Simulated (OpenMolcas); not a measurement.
# HKO (SMILES [OH][K]), step by step

Wanted: a single-point energy (HF/ANO-R1), then the energy (CASSCF(2,2)/ANO-R1), then the energy (CASPT2(2,2)/ANO-R1) of HKO. 

The calculation is run with OpenMolcas 26.06.

### 1 Starting point

The species is HKO (3 atoms), typed as a singlet with charge 0. As SMILES, `[OH][K]`. Geometry: relaxed at PBE0-D4/def2-TZVP.

Bond lengths: O1–K2 2.210 Å, O1–H3 0.955 Å. Angles: K2–O1–H3 180.0°.

### 2 A single-point energy at HF/ANO-R1 (sfX2C, scramble 0.25) (run 1)

The input, geom.xyz:

```xyz
3

O     -0.368800     0.046800    -0.196900
K      1.559600    -0.315600     0.819400
H     -1.201800     0.204000    -0.635700
```

The input, step1.inp:

```
* HKO Hartree-Fock
>>> EXPORT MOLCAS_PRINT=2

&GATEWAY
  Coord
  geom.xyz
  Basis
  ANO-R1
  Group
  NoSym

&SEWARD

&SCF
  PrOrbitals
  0
```

The run is started by

```console
$ export MOLCAS_MEM=1860
$ pymolcas step1.inp > step1.log
```

The log of the run:

```text
--- Start Module: gateway ---

                                              &GATEWAY

                       available to each process: 1.9 GB of memory, 1 thread

++    Symmetry information:
      ---------------------

                    Character Table for C1

                             E
                    a        1  x, y, xy, Rz, z, xz, Ry, yz, Rx, I
--

++    Basis set information:
      ----------------------

      Basis set label: O.ANO-R...3S2P1D.

      Electronic valence basis set:
      ------------------
      Associated Effective Charge   8.000000 au
      Associated Actual Charge      8.000000 au
      Nuclear Model: Finite nucleus - Gaussian distribution
        Gaussian exponent, Xi/bohr**(-2):  5.86314E+08

      Shell  nPrim  nBasis  Cartesian Spherical Contaminant
         s      13       3        X
         p       8       2        X
         d       4       1                 X

      Basis set label: K.ANO-R...4S3P1D.

[... 110 lines left out ...]
      Nuclear repulsion energy =   44.01277288
[... 40 lines left out ...]
++ Convergence information
                                   SCF        iterations: Energy and convergence statistics
[... 14 lines left out ...]
       Convergence after  10 Iterations
[... 3 lines left out ...]
 *                                             SCF/KS-DFT Program, Final results                                             *
 *                                                       Final Results                                                       *
[... 62 lines left out ...]
++    Molecular properties:
      ---------------------

      Charge (e):
                      =   -0.0000
      Dipole Moment (debye):
      Origin of the operator (angstrom)=    0.9587   -0.2027    0.5027
                   X=  6.7573E+00               Y= -1.2690E+00               Z=  3.5615E+00           Total=  7.7431E+00
      Quadrupole Moment (debye*angstrom):
      Origin of the operator (angstrom)=    0.9587   -0.2027    0.5027
                  XX= -1.8294E+01              XY=  1.7436E-01              XZ= -4.9754E-01              YY= -1.7384E+01
                  YZ=  9.2052E-02              ZZ= -1.7614E+01
      In traceless form (debye*angstrom)
                  XX= -7.9498E-01              XY=  2.6154E-01              XZ= -7.4632E-01              YY=  5.7030E-01
                  YZ=  1.3808E-01              ZZ=  2.2468E-01
--

--- Stop Module: scf /rc=_RC_ALL_IS_WELL_ ---

.##################.
.# Happy landing! #.
.##################.

    Timing: Wall=2.31 User=1.86 System=0.44
```

It took 2.5 s on 1 thread of Arm Neoverse V1, shared host; peak memory 0.38 GiB.

### 3 The energy at CASSCF(2,2)/ANO-R1 (sfX2C) (run 2)

geom.xyz is that of step 2.

The input, step2.input:

```
&GATEWAY
 COORD=geom.xyz
 BASIS=ANO-R1
 GROUP=NoSym

&SEWARD

&RASSCF
 FILEORB=$CurrDir/step1.ScfOrb
 SPIN=1
 NACTEL=2 0 0
 INACTIVE=13
 RAS2=2
 ORBLISTING=Nothing
 ORBAPPEAR=Compact
```

The run is started by

```console
$ export MOLCAS_MEM=1860
$ pymolcas step2.input > step2.log
```

The log of the run (excerpt; [...] marks lines left out):

```text
--- Start Module: gateway ---
[...]
      Convergence after 12 iterations
[...]
      printout of CI-coefficients larger than  0.05 for root  1
[... 1 line left out ...]
      conf/sym  11     Coeff  Weight
[... 6 lines left out ...]
      *                                                    Final results                                                     *
[... 6 lines left out ...]
      RASSCF energy for state  1                   -676.96672208
[... 12 lines left out ...]
::    RASSCF root number  1 Total energy:   -676.96672208
[...]
      Dipole Moment (debye):
[... 26 lines left out ...]
      Total       -1.2441   0.8951   0.3490
--
[...]
--- Stop Module: rasscf /rc=_RC_ALL_IS_WELL_ ---
[...]
```

Run time: 2.8 s. Hardware: 1 thread of Arm Neoverse V1, shared host; peak memory 0.38 GiB.

### 4 The energy at CASPT2(2,2)/ANO-R1 (sfX2C, ipea shift 0.25 Eh, pt2 variant SS) (run 3)

geom.xyz is that of step 3.

The input, step3.inp:

```
* HKO CASPT2

&GATEWAY
  Coord = geom.xyz
  Basis = ANO-R1
  Group = NoSym

&SEWARD

&RASSCF
  FileOrb = $CurrDir/step2.RasOrb
  Spin = 1
  Nactel = 2 0 0
  Inactive = 13
  Ras2 = 2
  OrbListing = Nothing
  OrbAppear = Compact

&CASPT2
  Imaginary = 0.2
```

The run is started by

```console
$ export MOLCAS_MEM=1860
$ pymolcas step3.inp > step3.log
```

The log of the run (excerpt; [...] marks lines left out):

```text
--- Start Module: gateway ---
[...]
      printout of CI-coefficients larger than  0.05 for root  1
[... 4 lines left out ...]
      Natural orbitals and occupation numbers for root  1
[... 10 lines left out ...]
      RASSCF energy for state  1                   -676.96672209
[... 13 lines left out ...]
      Von Neumann Entropy (Root   1) =  0.01395
[... 83 lines left out ...]
      Spin density orbitals for root   1 are written to the SPDORB.1 file
[...]
      Reference weight:           0.91548
[...]
::    CASPT2 Root  1     Total energy:   -677.28450327
[...]
--- Stop Module: caspt2 /rc=_RC_ALL_IS_WELL_ ---
[...]
```

Wall time 2.7 s (1 thread of Arm Neoverse V1, shared host); peak memory 0.38 GiB.

### 5 What came out

| quantity | value |
| --- | --- |
| run 1, HF/ANO-R1: total energy | -676.96171 Eh |
| run 1, HF/ANO-R1: dipole moment | 7.74 D |
| run 1, HF/ANO-R1: HOMO energy | -7.64 eV |
| run 1, HF/ANO-R1: LUMO energy | 0.58 eV |
| run 1, HF/ANO-R1: HOMO–LUMO gap | 8.23 eV |
| run 2, CASSCF(2,2)/ANO-R1: total energy | -676.96672 Eh |
| run 2, CASSCF(2,2)/ANO-R1: dipole moment (CASSCF density) | 7.75 D |
| run 3, CASPT2(2,2)/ANO-R1: total energy | -677.28450 Eh |
| run 3, CASPT2(2,2)/ANO-R1: dipole moment (CASSCF density) | 7.75 D |

**Reading.** Mulliken charges (run 1, HF/ANO-R1) run from -1.01 on O1 to +0.87 on K2.
